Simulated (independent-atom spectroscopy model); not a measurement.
**Al: what X-rays and electrons would show**

What would one expect for Al? Wanted: its attenuation of X-rays and its electron mean free paths.

Method: independent atoms, textbook formulas over atomic cross sections; no chemical shifts or fine structure; level and line energies, yields and scattering factors come from tables; computed with independent-atom spectroscopy model, version 2.

### 1 Composition and density

| Item | Value |
| --- | --- |
| formula | Al |
| density | 2.7 g/cm³ (nominal) |
| molar mass | 26.98 g/mol |
| atoms per volume | 60.3 per nm³ |

### 2 Mass attenuation

Model: mass attenuation by the mixture rule over the Elam, Ravel and Sieber tables (photoabsorption, coherent and incoherent scattering); narrow-beam half-value layer.

Input values:

```json
{
  "elements": ["Al"],
  "counts": [1],
  "density": 2.7,
  "photon_energy": [5, 7.23, 30, 40, 100, 122.1, 140.5, 200, 280.0, 401.0]
}
```

Units: density in g/cm³, photon_energy in keV.

Values from the result record (blanks as "-"):

```text
status: converged
mass_attenuation [cm^2/g]: [193.4, 67.477, 1.1284, 0.56839, 0.17042, 0.15196, 0.14196, 0.12231, 0.10711, 0.092666]
half_value_layer [mm]: [0.013274, 0.038046, 2.2752, 4.5166, 15.064, 16.894, 18.084, 20.99, 23.969, 27.704]
photo_share [%]: [99.388, 98.676, 77.313, 61.644, 10.798, 6.3609, 4.3372, 1.6371, 0.66007, 0.26569]
coherent_share [%]: [0.5768, 1.1952, 9.7089, 12.066, 7.7661, 5.9732, 4.8904, 2.8652, 1.6901, 0.95935]
incoherent_share [%]: [0.035095, 0.12913, 12.978, 26.29, 81.436, 87.666, 90.772, 95.498, 97.65, 98.775]
```

Linear coefficient and transmission through 1 mm:

```
energy (keV)  μ/ρ (cm²/g)  μ (1/cm)  half-value layer (mm)  through 1 mm
       5.000          193       522                 0.0133       < 1e-13
       7.230         67.5       182                 0.0380       1.2e-08
       30.00         1.13      3.05                   2.28          0.74
       40.00        0.568      1.53                   4.52          0.86
       100.0        0.170     0.460                   15.1          0.96
       122.1        0.152     0.410                   16.9          0.96
       140.5        0.142     0.383                   18.1          0.96
       200.0        0.122     0.330                   21.0          0.97
       280.0        0.107     0.289                   24.0          0.97
       401.0       0.0927     0.250                   27.7          0.98
```

### 3 How far electrons travel

Model: electron mean free paths: inelastic by TPP-2M with the stated gap parameter, elastic and transport from Dirac partial-wave cross sections of free atoms, attenuation length as the inelastic path times 1 - 0.738 albedo.

Input values:

```json
{
  "elements": ["Al"],
  "counts": [1],
  "density": 2.7,
  "electron_energy": [500.0, 524.0, 887.0, 1000.0, 1200.0, 1400.0, 2000.0, 5000.0],
  "valence_electrons": 3,
  "tpp_gap_parameter": 0.0
}
```

Units: density in g/cm³, electron_energy in eV, tpp_gap_parameter in eV.

Values from the result record (blanks as "-"):

```text
status: converged
inelastic [nm]: [1.4025, 1.4513, 2.1566, 2.3665, 2.7298, 3.0844, 4.1087, 8.7684]
elastic [nm]: [0.80936, 0.83596, 1.2087, 1.3166, 1.5074, 1.6901, 2.221, 4.7364]
transport [nm]: [5.0808, 5.4275, 11.548, 13.77, 18.193, 23.025, 40.314, 184.63]
albedo: [0.21633, 0.21098, 0.15736, 0.14666, 0.13047, 0.11813, 0.092491, 0.045339]
attenuation_length [nm]: [1.1786, 1.2253, 1.9061, 2.1104, 2.467, 2.8155, 3.8282, 8.4751]
plasmon_energy [eV]: 15.783
```

```
energy (eV)  inelastic (nm)  elastic (nm)  transport (nm)  3 × attenuation length (nm)
      500.0            1.40         0.809            5.08                         3.54
      524.0            1.45         0.836            5.43                         3.68
      887.0            2.16          1.21            11.5                         5.72
       1000            2.37          1.32            13.8                         6.33
       1200            2.73          1.51            18.2                         7.40
       1400            3.08          1.69            23.0                         8.45
       2000            4.11          2.22            40.3                         11.5
       5000            8.77          4.74             185                         25.4
```

### 4 Results

| quantity | value |
| --- | --- |
| half-value layer at 5.000 and 401.0 keV | 0.0133 and 27.7 mm |
| inelastic path at 1000 eV | 2.37 nm |
| attenuation length there | 2.11 nm |
| free-electron plasmon energy | 15.8 eV |

**Reading.** Compton scattering overtakes photoabsorption between 40.00 and 100.0 keV. Three attenuation lengths at 1000 eV make 6.3 nm, the depth that gives 95 % of the signal at normal exit. Above that the inelastic path grows about as energy to the power 0.81. Bonding is absent from the model, so shifts and fine structure near edges are missing.
